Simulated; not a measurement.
# BSe: a trial structure relaxed

Where does this trial cell of BSe go when cell and atoms are let free?

Program: an electronic-structure code. Level of theory: DFT PBE, scalar-relativistic, plane waves, PAW. These are calculated values, not measurements.

### 1 The structure to begin with

The structure is hexagonal, space group P6/mmm (No. 191). Conventional cell: a = 3.235 Å, b = 3.235 Å, c = 3.878 Å, α = 90.00°, β = 90.00°, γ = 120.00°. Around B (site symmetry 6/mmm) lie 2 Se at 1.94 Å. Around Se (site symmetry 6/mmm) lie 2 B at 1.94 Å.

As a file:

```xyz
2
Lattice="3.2350 0.0000 0.0000 -1.6175 2.8016 0.0000 0.0000 0.0000 3.8782" Properties=species:S:1:pos:R:3 pbc="T T T"
B     0.0000    0.0000    1.9391
Se    0.0000    0.0000    0.0000
```

The cell is invented: random cell by space group and Wyckoff sites (P6/mmm, No. 191). The dimensions are guesses.

### 2 Probe: one point on a coarse mesh

The input, input.yaml:

```yaml
crystal:
  lattice:
    - [3.23504381, 0.0, 0.0]
    - [-1.6175219, 2.80163012, 0.0]
    - [0.0, 0.0, 3.87823467]
  atoms:
    - { symbol: B, position: [0.0, 0.0, 0.5] }
    - { symbol: Se, position: [0.0, 0.0, 0.0] }
basis:
  ecutwfc: 420
kpoints:
  mp_grid: { grid: [6, 6, 4] }
hamiltonian:
  xc: pbe
scf:
  occupations: { method: gaussian, width: 0.1 }
  lower_state_search: "off"
output:
  forces: true
  stress: true
  eigenvalues: true
```

Launch:

```console
$ dft run input.yaml --threads 1 --pin off --max-ram 2560MiB --backend cpu --events-out ev --progress --plain --runs-dir out
```

What it wrote, cut to the lines that bear on the results:

```text
[...]
SCF converged after 6 iterations
Free energy (F): -5621.583959 eV
[...]
E sigma→0 (E₀):  -5621.579909 eV
Entropy (-TS):   -0.008098 eV (-4.049 meV/atom)
Fermi energy:    7.494279 eV
[...]
--- Forces (eV/Å), atoms counted from 1 ---
  atom   1  B      0.00000000    -0.00000000     0.00000000
  atom   2  Se    -0.00000000     0.00000000     0.00000000
[...]
--- Stress (GPa, compression-positive) ---
        8.333136      -0.000000       0.000000
       -0.000000       8.333136       0.000000
        0.000000       0.000000      -2.960823
  P = ⅓ Tr σ = 4.5685 GPa (45.685 kbar)
--- Band table (eV; the first three rows and the last of 21) ---
  k-point 0: bands = ["-40.7816", "-40.7122", "-40.7122", "-40.6128", "-40.6128", "-8.0189", "0.5664", "4.2233", "7.1957", "7.1957", "13.8475", "13.8690", "13.8690", "18.2403"]
[...]
```

It took 0.71 s on 1 thread of Arm Neoverse V2, shared host; peak memory 0.27 GiB.

Read-out: pressure 4.6 GPa, largest force 0.00 eV/Å, gap on this mesh none (metal). A guess like this is first relaxed loosely on the coarse mesh.

### 3 Coarse relaxation

Edit input.yaml of step 2 so:

```diff
@@ -21 +21,6 @@
   eigenvalues: true
+relax:
+  adjacent_minimum: "off"
+  f_tol: 0.04
+  max_steps: 70
+  cell: { stress_tol: 0.4 }
```

Launch:

```console
$ dft run input.yaml --threads 1 --pin off --max-ram 2560MiB --backend cpu --events-out ev --progress --plain --runs-dir out
```

What it wrote:

```text
Warning: RAYON_NUM_THREADS=1 ignored (pool sized by the plan → 1); use --threads N
Engine: dft, aarch64-unknown-linux-gnu
Pseudopotentials: kind: paw
Pseudopotential: B, paw, valence charge 3, recommended cutoff 420 eV (normal), B.paw
Pseudopotential: Se, paw, valence charge 16, recommended cutoff 420 eV (normal), Se.paw
Functional definition: PBE
  parameter kappa = 0.804
  parameter beta = 0.06672455060314922
  exchange = pbe_x(kappa = kappa, mu = beta*pi^2/3)
  correlation = pbe_c(beta = beta)
Crystal: 2 atoms, lattice volume = 35.150 Å³
Basis set: ecut = 420 eV, 721 PW (Γ), exchange–correlation on 48×48×54 points (8 copies of the dense FFT grid, shifted against one another)
Bands: 14, of which v1, the nominal top of the filled ones, is band 10 counted from 1 (9 counted from 0)
Symmetry: 24 space group operations
Space group: P6/mmm (ITA 191), of the structure as read, at distance tolerance 3.3e-5 Å
k-points: 21 of 144
Non-local potential: B, projectors of the file, l = 0: 2, l = 1: 2, l = 2: 1
Non-local potential: Se, projectors of the file, l = 0: 2, l = 1: 2, l = 2: 3, l = 3: 1
PAW form: soft (Blöchl's): semilocal exchange-correlation on the pseudo side does not see the compensation charge
PAW one-centre angular grid: B, 110 points (default); XC on 64 Gauss nodes
PAW one-centre angular grid: Se, 590 points (default); XC on 64 Gauss nodes
Initial density: superposition of atomic densities (neutral atoms: chi_scale 0, normalization atom), corrected by the library's trained network
Initial wavefunctions: pseudopotential atomic-orbital guess
Functional: x = pbe(κ = 0.804, μ = 0.2195149727645171), c = pbe(β = 0.06672455060314922)
SCF iter   1: F=—  HF=-5621.584851 eV  |F-HF|=—  |Δ(HF+E_count)|=         —  Δρ=3.81e-3  dr2=1.12e-2  ethr=1.77e-3  ⟨swp⟩=5.3  Hψ=1642  notcnv=0
preconditioner: auto → none  [insulator: Δε(μ)=0.119 eV  Ē_g=11.599 eV  σ=0.100 eV  W_gap=0.53  n_scr=8 (ndim 8)  ℏωp=18.8 eV  f_vac=0.000  D(μ)=1.65/eV (n_scr^D=20)  ε∞_Penn≈3.6]
SCF iter   2: F=—  HF=-5621.583571 eV  |F-HF|=—  |Δ(HF+E_count)|=   1.28e-3  Δρ=1.01e-3  dr2=3.29e-4  ethr=5.91e-5  ⟨swp⟩=1.0  Hψ=462  notcnv=0
SCF iter   3: F=—  HF=-5621.583891 eV  |F-HF|=—  |Δ(HF+E_count)|=   3.20e-4  Δρ=3.87e-4  dr2=2.06e-5  ethr=1.73e-6  ⟨swp⟩=2.0  Hψ=370  notcnv=0
SCF iter   4: F=—  HF=-5621.583959 eV  |F-HF|=—  |Δ(HF+E_count)|=   6.86e-5  Δρ=3.29e-5  dr2=5.18e-7  ethr=1.09e-7  ⟨swp⟩=2.0  Hψ=423  notcnv=0
iter 5 did not close the SCF: its close was put off for the readings that it lacked (scf_convergence_deferred on its scf_iter line)
SCF iter   5: F=-5621.583959 eV  HF=-5621.583959 eV  |F-HF|=1.58e-8  |Δ(HF+E_count)|=   4.76e-7  Δρ=1.26e-5  dr2=3.66e-8  ethr=2.73e-9  ⟨swp⟩=2.0  Hψ=489  notcnv=0
SCF iter   6: F=-5621.583959 eV  HF=-5621.583959 eV  |F-HF|=4.00e-10  |Δ(HF+E_count)|=   1.47e-9  Δρ=1.48e-6  dr2=6.59e-10  ethr=1.93e-10  ⟨swp⟩=3.0  Hψ=1056  notcnv=0
SCF 1 converged in 6 iterations: F = -5621.583959 eV  dr2 = 6.59e-10
relax step   1: F+E_penalty+E_count = -5621.58395863 eV  Δ(F+E_penalty+E_count) = +0.000e0 eV  max|allowed force component| = 3.595e-33 eV/Å  Δτ_max = 0.0000 Å  P = +4.568 GPa  Ω = 35.150 Å³  (6 SCF iters, dr2 threshold 1.00e-7 eV, accepted)
Crystal: 2 atoms, lattice volume = 38.552 Å³
Basis set: ecut = 420 eV, 757 PW (Γ), exchange–correlation on 48×48×54 points (8 copies of the dense FFT grid, shifted against one another)
Initial density: handed on by an earlier stage of this run
Initial wavefunctions: those handed on with the density
iter 1 solved again at ethr=2.72e-4 eV; its pass at ethr=3.10e-3 eV (dr2=5.16e-2 eV) is discarded
SCF iter   1: F=—  HF=-5621.782046 eV  |F-HF|=—  |Δ(HF+E_count)|=         —  Δρ=8.18e-3  dr2=5.13e-2  ethr=2.72e-4  ⟨swp⟩=1.6  Hψ=2184  notcnv=0
preconditioner: auto → none  [metal: Δε(μ)=0.042 eV  Ē_g=11.405 eV  σ=0.100 eV  W_gap=0.23  n_scr=8 (ndim 8)  ℏωp=17.9 eV  f_vac=0.000  D(μ)=1.92/eV (n_scr^D=20)]
SCF iter   2: F=—  HF=-5621.772643 eV  |F-HF|=—  |Δ(HF+E_count)|=   9.40e-3  Δρ=2.10e-3  dr2=2.43e-3  ethr=2.70e-4  ⟨swp⟩=1.8  Hψ=321  notcnv=0
SCF iter   3: F=—  HF=-5621.772304 eV  |F-HF|=—  |Δ(HF+E_count)|=   3.39e-4  Δρ=6.96e-4  dr2=1.82e-4  ethr=1.28e-5  ⟨swp⟩=2.2  Hψ=440  notcnv=0
SCF iter   4: F=—  HF=-5621.772302 eV  |F-HF|=—  |Δ(HF+E_count)|=   1.74e-6  Δρ=1.88e-4  dr2=7.45e-6  ethr=9.58e-7  ⟨swp⟩=2.3  Hψ=498  notcnv=0
SCF iter   5: F=—  HF=-5621.772306 eV  |F-HF|=—  |Δ(HF+E_count)|=   3.93e-6  Δρ=3.38e-5  dr2=2.45e-7  ethr=3.92e-8  ⟨swp⟩=2.0  Hψ=493  notcnv=0
SCF iter   6: F=-5621.772306 eV  HF=-5621.772306 eV  |F-HF|=1.15e-8  |Δ(HF+E_count)|=   1.54e-7  Δρ=6.45e-6  dr2=1.06e-8  ethr=1.05e-9  ⟨swp⟩=6.9  Hψ=1579  notcnv=0
SCF 2 converged in 6 iterations: F = -5621.772306 eV  dr2 = 1.06e-8
relax step   2: F+E_penalty+E_count = -5621.77230600 eV  Δ(F+E_penalty+E_count) = -1.883e-1 eV  max|allowed force component| = 1.348e-33 eV/Å  Δτ_max = 0.0000 Å  P = +2.223 GPa  Ω = 38.552 Å³  energy of the carried Pulay correction = -1.120e-3 eV  (6 SCF iters, dr2 threshold 2.00e-7 eV, accepted)
Crystal: 2 atoms, lattice volume = 40.530 Å³
Basis set: ecut = 420 eV, 787 PW (Γ), exchange–correlation on 48×48×54 points (8 copies of the dense FFT grid, shifted against one another)
iter 1 solved again at ethr=1.01e-4 eV; its pass at ethr=3.10e-3 eV (dr2=1.93e-2 eV) is discarded
SCF iter   1: F=—  HF=-5621.962504 eV  |F-HF|=—  |Δ(HF+E_count)|=         —  Δρ=5.42e-3  dr2=1.94e-2  ethr=1.01e-4  ⟨swp⟩=2.0  Hψ=2471  notcnv=0
preconditioner: auto → none  [insulator: Δε(μ)=0.397 eV  Ē_g=11.719 eV  σ=0.100 eV  W_gap=0.58  n_scr=8 (ndim 8)  ℏωp=17.5 eV  f_vac=0.000  D(μ)=0.92/eV (n_scr^D=2)  ε∞_Penn≈3.2]
SCF iter   2: F=—  HF=-5621.956626 eV  |F-HF|=—  |Δ(HF+E_count)|=   5.88e-3  Δρ=1.92e-3  dr2=1.89e-3  ethr=1.01e-4  ⟨swp⟩=2.1  Hψ=401  notcnv=0
SCF iter   3: F=—  HF=-5621.956103 eV  |F-HF|=—  |Δ(HF+E_count)|=   5.22e-4  Δρ=2.57e-4  dr2=1.77e-5  ethr=9.96e-6  ⟨swp⟩=2.2  Hψ=422  notcnv=0
SCF iter   4: F=—  HF=-5621.956115 eV  |F-HF|=—  |Δ(HF+E_count)|=   1.17e-5  Δρ=1.06e-4  dr2=2.81e-6  ethr=9.32e-8  ⟨swp⟩=2.0  Hψ=498  notcnv=0
SCF iter   5: F=—  HF=-5621.956113 eV  |F-HF|=—  |Δ(HF+E_count)|=   1.40e-6  Δρ=3.46e-5  dr2=2.23e-7  ethr=1.48e-8  ⟨swp⟩=2.0  Hψ=497  notcnv=0
SCF iter   6: F=-5621.956114 eV  HF=-5621.956114 eV  |F-HF|=1.94e-9  |Δ(HF+E_count)|=   2.32e-7  Δρ=5.10e-6  dr2=5.25e-9  ethr=1.05e-9  ⟨swp⟩=7.6  Hψ=1785  notcnv=0
SCF 3 converged in 6 iterations: F = -5621.956114 eV  dr2 = 5.25e-9
relax step   3: F+E_penalty+E_count = -5621.95611371 eV  Δ(F+E_penalty+E_count) = -1.838e-1 eV  max|allowed force component| = 5.136e-34 eV/Å  Δτ_max = 0.0000 Å  P = +6.701 GPa  Ω = 40.530 Å³  energy of the carried Pulay correction = -1.715e-3 eV  (6 SCF iters, dr2 threshold 2.00e-7 eV, accepted)
[... 11 lines left out ...]
relax step   4: F+E_penalty+E_count = -5622.06315606 eV  Δ(F+E_penalty+E_count) = -1.070e-1 eV  max|allowed force component| = 3.287e-32 eV/Å  Δτ_max = 0.0000 Å  P = +1.921 GPa  Ω = 44.799 Å³  energy of the carried Pulay correction = -2.922e-3 eV  (6 SCF iters, dr2 threshold 2.00e-7 eV, accepted)
[... 11 lines left out ...]
relax step   5: F+E_penalty+E_count = -5622.09221202 eV  Δ(F+E_penalty+E_count) = -2.906e-2 eV  max|allowed force component| = 1.068e-30 eV/Å  Δτ_max = 0.0000 Å  P = +0.306 GPa  Ω = 48.774 Å³  energy of the carried Pulay correction = -3.935e-3 eV  (6 SCF iters, dr2 threshold 2.00e-7 eV, accepted)
[... 9 lines left out ...]
relax step   6: F+E_penalty+E_count = -5622.09234637 eV  Δ(F+E_penalty+E_count) = -1.343e-4 eV  max|allowed force component| = 9.335e-30 eV/Å  Δτ_max = 0.0000 Å  P = -0.092 GPa  Ω = 49.011 Å³  energy of the carried Pulay correction = -3.993e-3 eV  (5 SCF iters, dr2 threshold 2.00e-7 eV, accepted)
[... 12 lines left out ...]
relax step   7: F+E_penalty+E_count = -5622.12760860 eV  Δ(F+E_penalty+E_count) = -3.526e-2 eV  max|allowed force component| = 1.050e-31 eV/Å  Δτ_max = 0.0000 Å  P = +0.720 GPa  Ω = 49.011 Å³  stress off target by 1.16e0 GPa  SCF on the basis re-selected at this cell (its energy is not comparable with the rows above)  (7 SCF iters)
[... 12 lines left out ...]
relax step   8: F+E_penalty+E_count = -5622.13885993 eV  Δ(F+E_penalty+E_count) = -1.125e-2 eV  max|allowed force component| = 8.217e-33 eV/Å  Δτ_max = 0.0000 Å  P = +0.323 GPa  Ω = 51.371 Å³  energy of the carried Pulay correction = -7.798e-4 eV  (6 SCF iters, dr2 threshold 2.00e-7 eV, accepted)
[... 10 lines left out ...]
relax step   9: F+E_penalty+E_count = -5622.14220093 eV  Δ(F+E_penalty+E_count) = -3.341e-3 eV  max|allowed force component| = 7.396e-32 eV/Å  Δτ_max = 0.0000 Å  P = +0.077 GPa  Ω = 53.496 Å³  energy of the carried Pulay correction = -1.681e-3 eV  (6 SCF iters, dr2 threshold 2.00e-7 eV, accepted)
Basis set: ecut = 420 eV, 1021 PW (Γ), exchange–correlation on 60×60×54 points (8 copies of the dense FFT grid, shifted against one another)
iter 1 solved again at ethr=1.25e-7 eV; its pass at ethr=3.10e-3 eV (dr2=2.38e-5 eV) is discarded
SCF iter   1: F=—  HF=-5622.130318 eV  |F-HF|=—  |Δ(HF+E_count)|=         —  Δρ=8.60e-4  dr2=1.59e-5  ethr=1.25e-7  ⟨swp⟩=2.9  Hψ=2378  notcnv=0
preconditioner: auto → LDOS  [insulator: Δε(μ)=0.454 eV  Ē_g=11.019 eV  σ=0.100 eV  W_gap=0.60  n_scr=8 (ndim 8)  ℏωp=15.2 eV  f_vac=0.105  D(μ)=0.98/eV (n_scr^D=8)  ε∞_Penn≈2.9  β→1.0]
SCF iter   2: F=—  HF=-5622.144074 eV  |F-HF|=—  |Δ(HF+E_count)|=   1.38e-2  Δρ=7.71e-5  dr2=5.96e-6  ethr=8.36e-8  ⟨swp⟩=2.3  Hψ=402  notcnv=0
SCF iter   3: F=—  HF=-5622.144061 eV  |F-HF|=—  |Δ(HF+E_count)|=   1.29e-5  Δρ=4.37e-5  dr2=1.06e-6  ethr=3.14e-8  ⟨swp⟩=2.0  Hψ=385  notcnv=0
SCF iter   4: F=—  HF=-5622.144073 eV  |F-HF|=—  |Δ(HF+E_count)|=   1.22e-5  Δρ=2.14e-5  dr2=3.34e-7  ethr=5.57e-9  ⟨swp⟩=2.5  Hψ=491  notcnv=0
SCF iter   5: F=—  HF=-5622.144076 eV  |F-HF|=—  |Δ(HF+E_count)|=   2.89e-6  Δρ=5.28e-6  dr2=2.12e-8  ethr=1.76e-9  ⟨swp⟩=2.9  Hψ=498  notcnv=0
SCF iter   6: F=—  HF=-5622.144076 eV  |F-HF|=—  |Δ(HF+E_count)|=   8.99e-9  Δρ=1.27e-6  dr2=1.32e-9  ethr=1.12e-10  ⟨swp⟩=2.0  Hψ=486  notcnv=0
SCF iter   7: F=-5622.144076 eV  HF=-5622.144076 eV  |F-HF|=7.28e-11  |Δ(HF+E_count)|=  2.60e-10  Δρ=3.29e-7  dr2=4.32e-11  ethr=6.74e-12  ⟨swp⟩=4.4  Hψ=934  notcnv=0
SCF 10 converged in 7 iterations: F = -5622.144076 eV  dr2 = 4.32e-11
relax step  10: F+E_penalty+E_count = -5622.14407589 eV  Δ(F+E_penalty+E_count) = -1.875e-3 eV  max|allowed force component| = 7.717e-32 eV/Å  Δτ_max = 0.0000 Å  P = +0.077 GPa  Ω = 53.496 Å³  stress off target by 1.50e-1 GPa  SCF on the basis re-selected at this cell (its energy is not comparable with the rows above)  (7 SCF iters)
basis re-selected at this cell: Δ(F+E_penalty+E_count) = -1.875e-3 eV, ΔP = +0.000 GPa vs the last step (what re-selecting the basis moved, of the pressure what is left beyond the Pulay correction that the steps carried, after the strain that the cell walked since its last selection, with what the two solves' SCF thresholds leave and, on support functions, any second-order correction that the steps lacked; it is no measure of the basis error at this ecutwfc). The dense FFT grid was sized anew with the basis: this SCF ran on 30×30×27 points, the steps before it on 27×27×27, so part of this shift can come from that change (see relax.cell in the input reference). This SCF's stress stands 1.50e-1 GPa from its target on what of the cell is left free (relax.cell.stress_tol is 4.00e-1 GPa) and its largest allowed force component is 7.72e-32 eV/Å (relax.f_tol is 4.00e-2 eV/Å): within both
SCF converged after 7 iterations
Free energy (F): -5622.144076 eV
Harris-Foulkes:  -5622.144076 eV  (|F-HF|=7.28e-11)
Internal energy: -5622.139175 eV  (E = F + TS)
E sigma→0 (E₀):  -5622.141626 eV
Entropy (-TS):   -0.004901 eV (-2.450 meV/atom)
Fermi energy:    3.536495 eV
--- Per-component energies (eV) ---
  E_band       = -478.568060
  E_kinetic    = 158.839827
  E_local      = -3072.213879  (includes V_loc(G=0)·N_el)
  E_nonlocal   = -581.304092
  E_hartree    = 1465.977092
  E_xc         = -132.559302
  E_vxc        = -131.242506  (∫ρ·V_xc dr)
  E_paw        = -1990.382242  (= ΣΔE_a)
  E_vpaw       = 215.398946  (= ΣTr[D̂ρ^β])
  E_aug_tail   = -0.000614  (compensation charges beyond the density's cutoff)
  E_ewald      = -1470.495965
  E_smearing   = -0.004901  (= −TS)
  E_closure    = -0.000000  (closes the sum)
  Σ components = -5622.144076   (vs F -5622.144076, Δ=0.00e0)
--- Forces (eV/Å), atoms counted from 1 ---
  atom   1  B     -0.00000000    -0.00000000     0.00000000
  atom   2  Se    -0.00000000     0.00000000     0.00000000
  max |Σ_I F_I| component: 2.02e-31 eV/Å
--- Stress (GPa, compression-positive) ---
        0.149942       0.000000       0.000000
        0.000000       0.149942       0.000000
        0.000000       0.000000      -0.069076
  P = ⅓ Tr σ = 0.0769 GPa (0.769 kbar)
--- Band table (eV; the first three rows and the last of 21) ---
  k-point 0: bands = ["-45.1983", "-45.1084", "-45.1084", "-44.9767", "-44.9767", "-11.5554", "-3.5063", "0.5620", "0.5620", "1.6433", "6.9158", "8.3541", "8.3541", "11.6260"]
  k-point 1: bands = ["-45.1990", "-45.1085", "-45.1085", "-44.9767", "-44.9767", "-11.3012", "-5.0259", "1.1353", "1.1353", "4.2553", "6.2711", "6.2711", "7.3538", "12.2197"]
  k-point 2: bands = ["-45.1997", "-45.1087", "-45.1087", "-44.9766", "-44.9766", "-10.9872", "-6.1441", "2.2054", "2.2054", "4.2268", "4.2268", "6.9290", "8.8988", "10.9207"]
  k-point 20: bands = ["-45.1996", "-45.1088", "-45.1088", "-44.9765", "-44.9765", "-10.7386", "-5.7907", "0.8689", "0.8689", "2.9407", "2.9407", "8.2090", "11.7792", "12.9851"]
--- Relaxed structure (8 steps of the walk, 8 accepted, 2 SCFs on fresh bases) ---
  F+E_penalty+E_count = -5622.14407589 eV   max|allowed force component| = 7.717e-32 eV/Å   (the final SCF, on the basis selected at the relaxed cell)
  cell:  # Å, volume = 53.4965 Å³
    - [4.0457302484614726, -3.6101573140809428e-9, 0.0]
    - [-2.0228651211042483, 3.503705173831843, 0.0]
    - [0.0, 0.0, 3.773989449641283]
  atoms:
    - { symbol: B, position: [3.315291469679206e-38, -8.933454019141014e-38, 0.5] }
    - { symbol: Se, position: [-3.315291469679203e-38, 8.93345401914102e-38, 0.0] }
```

It took 8.5 s on 1 thread of Arm Neoverse V2, shared host; peak memory 0.3 GiB.

Step by step:

```
step  energy from step 1 (eV/cell)  largest force component (eV/Å)  pressure (GPa)  volume (Å³)
   1                        0.0000                          0.0000            4.57        35.15
   2                       -0.1883                          0.0000            2.22        38.55
   3                       -0.3722                          0.0000            6.70        40.53
   4                       -0.4792                          0.0000            1.92        44.80
   5                       -0.5083                          0.0000            0.31        48.77
   6                       -0.5084                          0.0000           -0.09        49.01
   7                       -0.5437                          0.0000            0.72        49.01
   8                       -0.5549                          0.0000            0.32        51.37
   9                       -0.5582                          0.0000            0.08        53.50
  10                       -0.5601                          0.0000            0.08        53.50
```

Step 1 is the start. Steps 7, 10 each repeat the geometry before them on a plane-wave basis chosen anew, so the energy can jump there without any move.

|  | before | after | change |
| --- | --- | --- | --- |
| a (Å) | 3.235 | 4.046 | +25.1 % |
| b (Å) | 3.235 | 4.046 | +25.1 % |
| c (Å) | 3.878 | 3.774 | -2.7 % |
| volume (Å³/atom) | 17.57 | 26.75 | +52.2 % |
| shortest distance (Å) | 1.939 | 1.887 | -2.7 % |
| space group (0.01 Å) | P6/mmm | P6/mmm | same |

The end holds layers, chains or molecules that no bond joins, and this functional has no dispersion term, so the space between them comes out too large.

Forces and stress were held to the start's 24 operations: a distortion of lower symmetry was not tested.

[end of part 1 of 3]
